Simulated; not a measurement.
# AlGeH₉O₃Si₂ + H₂: a complex and its separated parts

Aim: how far the complex at one end of a reaction step lies below its separated, relaxed parts, level by level.

Method: PBE0-D4/def2-TZVP structures, single points in def2-TZVPP, no counterpoise correction; program: unnamed code, Gaussian basis.

Levels: SPW92, PBE-D4, BLYP-D4, r2SCAN-D4, B97M-V, PBE0-D4, B3LYP-D4, r2SCAN0-D4, BHLYP-D4, CAM-B3LYP-D4, wB97X-V, wB97M-V, B2PLYP, PBE-QIDH, RPA on PBE, Hartree-Fock, MP2, CCSD, CCSD(T).

Correlated methods freeze the cores. Filled d shells of the heavier atoms are correlated. B3LYP uses VWN-RPA correlation. B2PLYP carries no dispersion term here.

95 further runs of the same task are left out: 1 that didn't finish, 94 set aside as unsound or not needed.

### 1 The system as given

The complex: 18 atoms, charge 0, spin multiplicity 1.

Atoms are counted from 1 here; the program's logs count them from 0.

Bond lengths: Ge1–O4 1.767 Å, Ge1–H10 1.540 Å, Ge1–H11 1.536 Å, Ge1–H12 1.537 Å, H2–H3 0.748 Å, O4–Al5 1.674 Å, Al5–O6 1.670 Å, Al5–O8 1.672 Å, O6–Si7 1.624 Å, Si7–H13 1.487 Å, Si7–H14 1.487 Å, Si7–H15 1.487 Å, O8–Si9 1.621 Å, Si9–H16 1.488 Å, Si9–H17 1.487 Å, Si9–H18 1.487 Å. Angles: O4–Ge1–H10 109.2°, O4–Ge1–H11 107.2°, O4–Ge1–H12 107.4°, H10–Ge1–H11 110.9°, H10–Ge1–H12 110.9°, H11–Ge1–H12 111.1°, Ge1–O4–Al5 142.1°, O4–Al5–O6 119.9°, O4–Al5–O8 120.7°, O6–Al5–O8 119.4°, Al5–O6–Si7 164.0°, O6–Si7–H13 110.5°, O6–Si7–H14 110.4°, O6–Si7–H15 109.6°, H13–Si7–H14 108.8°, H13–Si7–H15 108.7°, H14–Si7–H15 108.8°, Al5–O8–Si9 176.1° and more.

Geometry (Å):

```xyz
18
AlGeH11O3Si2
Ge   -1.5262   -0.9513   -2.3754
H    -1.2517    3.3458   -1.3955
H    -1.1604    2.6036   -1.3900
O    -0.7337    0.0281   -1.1361
Al    0.1926   -0.0956    0.2530
O     0.6810    1.2861    1.0535
Si    0.9299    2.8285    1.4953
O     0.6370   -1.5916    0.8522
Si    1.0154   -3.0880    1.3476
H    -1.3616   -2.4414   -2.0236
H    -3.0094   -0.5516   -2.3917
H    -0.8511   -0.6282   -3.7174
H     1.5955    3.5826    0.3996
H    -0.3623    3.4905    1.8182
H     1.8013    2.8671    2.6993
H     0.4695   -4.0988    0.4015
H     2.4925   -3.2463    1.4132
H     0.4418   -3.3396    2.6962
```

Its parts: AlGeH₉O₃Si₂ holds atoms 1, 4, 5, 6, 7, 8, 9, 10, 11, 12, 13, 14, 15, 16, 17, 18; H₂ holds atoms 2, 3. Each part counts its atoms afresh in its own runs.

### 2 Relaxing AlGeH₉O₃Si₂ alone

relax-a/in.yaml

```yaml
crystal:
  periodic: [false, false, false]
  atoms:
    - {symbol: Ge, position_ang: [-1.526152, -0.951322, -2.375422]}
    - {symbol: O, position_ang: [-0.733716, 0.028140, -1.136059]}
    - {symbol: Al, position_ang: [0.192625, -0.095631, 0.252950]}
    - {symbol: O, position_ang: [0.680984, 1.286141, 1.053534]}
    - {symbol: Si, position_ang: [0.929915, 2.828532, 1.495342]}
    - {symbol: O, position_ang: [0.637028, -1.591643, 0.852192]}
    - {symbol: Si, position_ang: [1.015420, -3.088013, 1.347597]}
    - {symbol: H, position_ang: [-1.361586, -2.441368, -2.023605]}
    - {symbol: H, position_ang: [-3.009412, -0.551616, -2.391727]}
    - {symbol: H, position_ang: [-0.851146, -0.628171, -3.717450]}
    - {symbol: H, position_ang: [1.595461, 3.582645, 0.399590]}
    - {symbol: H, position_ang: [-0.362255, 3.490465, 1.818200]}
    - {symbol: H, position_ang: [1.801289, 2.867118, 2.699341]}
    - {symbol: H, position_ang: [0.469467, -4.098753, 0.401514]}
    - {symbol: H, position_ang: [2.492482, -3.246251, 1.413237]}
    - {symbol: H, position_ang: [0.441843, -3.339558, 2.696236]}
basis:
  gaussian: {orbitals: def2-TZVP}
hamiltonian: {xc: pbe0, dispersion: d4}
relax: {f_tol: 0.005, max_steps: 200}
```

On the command line:

```
$ dft run in.yaml --threads 4 --pin off --events-out ev --progress --plain --max-ram 66560MiB --backend cuda --devices 0, --max-vram 37GiB
```

After this run come: Relaxing H₂ alone; SPW92/def2-TZVPP; PBE-D4/def2-TZVPP; BLYP-D4/def2-TZVPP; r2SCAN-D4/def2-TZVPP; B97M-V/def2-TZVPP; PBE0-D4/def2-TZVPP; B3LYP-D4/def2-TZVPP; r2SCAN0-D4/def2-TZVPP; BHLYP-D4/def2-TZVPP; CAM-B3LYP-D4/def2-TZVPP; wB97X-V/def2-TZVPP; wB97M-V/def2-TZVPP; B2PLYP/def2-TZVPP; PBE-QIDH/def2-TZVPP; RPA on PBE/def2-TZVPP; CCSD(T)/def2-TZVPP; Vibrations of AlGeH₉O₃Si₂; Vibrations of H₂.

Q: Predict the outcome of this session. Wanted: complex less parts, CCSD(T)/def2-TZVPP; with zero-point energy; largest T1 diagnostic.

The runs gave:

| quantity | value |
| --- | --- |
| complex less parts, CCSD(T)/def2-TZVPP | -0.040 eV |
| with zero-point energy | +0.013 eV |
| largest T1 diagnostic | 0.012 |

In words: At CCSD(T) the complex lies 0.040 eV below its parts. r2SCAN-D4 is the best functional here (0.000 eV from CCSD(T)); SPW92 is the worst (-0.055 eV). Mean unsigned error by rung: LDA 0.055, GGA 0.015, meta-GGA 0.004, hybrid 0.011, range-separated hybrid 0.010, double hybrid 0.019 eV. PBE-D4 gives a relative energy 0.024 eV too low, an error of 60 % of the reference. The complex's frequency run has imaginary modes: the structure is no minimum, so both the energy and the zero-point correction are in doubt. No counterpoise was applied, and triple zeta lacks some correlation, so the CCSD(T) reference has a basis error of its own, and close matches with it are partly luck.

Timing: 160 of the runs behind this (inputs of 2 to 18 atoms) needed 0.1 s to 16 min of wall time each (median 3.8 s), on 4 threads of AMD EPYC 7R13, plus one NVIDIA H100 GPU for 82 of the runs. Of these: BLYP-D4/def2-TZVPP (7 runs, 2 to 18 atoms), 0.1 to 5.5 s each on 4 threads, plus one NVIDIA H100 GPU for 4 of the runs; B3LYP-D4/def2-TZVPP (7 runs, 2 to 18 atoms), 0.1 to 11 s each on 4 threads, plus one NVIDIA H100 GPU for 4 of the runs; r2SCAN0-D4/def2-TZVPP (7 runs, 2 to 18 atoms), 0.2 to 7.5 s each on 4 threads, plus one NVIDIA H100 GPU for 4 of the runs; PBE0-D4/def2-TZVPP (7 runs, 2 to 18 atoms), 0.1 to 8.5 s each on 4 threads, plus one NVIDIA H100 GPU for 4 of the runs; PBE0-D4/def2-TZVP relaxation (4 runs, 2 to 16 atoms), 0.15 to 32 s each on 4 threads, plus one NVIDIA H100 GPU for 2 of the runs; PBE0-D4/def2-TZVP (2 runs, 18 atoms), 2.6 to 2.7 min each on one NVIDIA H100 GPU, with 4 threads. The times give a sense of scale, and aren't a controlled comparison. The hosts and some GPUs were shared, and the program was a development build.
